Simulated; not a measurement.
BCl2H5Si2, SMILES [SiH3][SiH2]B(Cl)Cl: vertical spin-state energies, run with the program's Python interface.

Script `spin_bcl2h5si2.py`:
```python
"""Vertical spin-state energies of BCl2H5Si2."""

import dft as az


def main() -> None:
    geometry_ang = [
        ("Si", (-1.6308, -0.2126, 0.1119)),
        ("Si", (0.4432, -0.3729, -0.6982)),
        ("B", (1.6565, 0.5933, 0.4651)),
        ("Cl", (1.4179, 2.3983, 0.749)),
        ("Cl", (3.0321, -0.2988, 1.3056)),
        ("H", (-1.6717, -0.7942, 1.4617)),
        ("H", (-2.5581, -0.9392, -0.7679)),
        ("H", (-2.0181, 1.2044, 0.1765)),
        ("H", (0.4905, 0.2095, -2.0473)),
        ("H", (0.8386, -1.7878, -0.7563)),
    ]
    bcl2h5si2 = az.Crystal.molecule()
    for symbol, xyz in geometry_ang:
        bcl2h5si2 = bcl2h5si2.atom(symbol, xyz)

    calc = (
        bcl2h5si2.calculation()
        .basis(gaussian="cc-pVDZ")
        .correlation("mp2")
    )
    found = {}
    for unpaired in [0, 2]:
        report = calc.spin("collinear", total=unpaired).run(threads=1, pin="off").report
        s = unpaired / 2
        found[unpaired] = report["free_energy_ev"]
        print(f"2S+1 = {unpaired + 1}: E = {found[unpaired]:.5f} eV, <S^2> = {abs(report['mean_field']['state']['spin_squared']):.3f} (pure state {s * (s + 1):.2f})")
    lowest = min(found, key=found.get)
    for unpaired, e in found.items():
        print(f"multiplicity {unpaired + 1}: {23.060548 * (e - found[lowest]):.1f} kcal/mol above the lowest")


if __name__ == "__main__":
    main()
```

Which spin state is lowest at this geometry, and how far above lie the others?

In order: multiplicity 1 (+0.00 eV) and multiplicity 3 (+4.29 eV), all at the one geometry.

The output:

```console
$ python spin_bcl2h5si2.py
2S+1 = 1: E = -41499.48732 eV, <S^2> = 0.000 (pure state 0.00)
2S+1 = 3: E = -41495.19720 eV, <S^2> = 2.025 (pure state 2.00)
multiplicity 1: 0.0 kcal/mol above the lowest
multiplicity 3: 98.9 kcal/mol above the lowest
```

Notes:
- Total energies depend on the basis set; only differences at equal settings carry meaning.
- The geometry is a force-field or estimated start, not a minimum of this method, and the basis set is short of its limit. All parts are taken at fixed geometry, without zero-point energy.
- S² is that of the Hartree-Fock reference.
- Timing: 7.8 s on 1 thread of Arm Neoverse V2, on a shared host, peak memory 0.36 GiB.
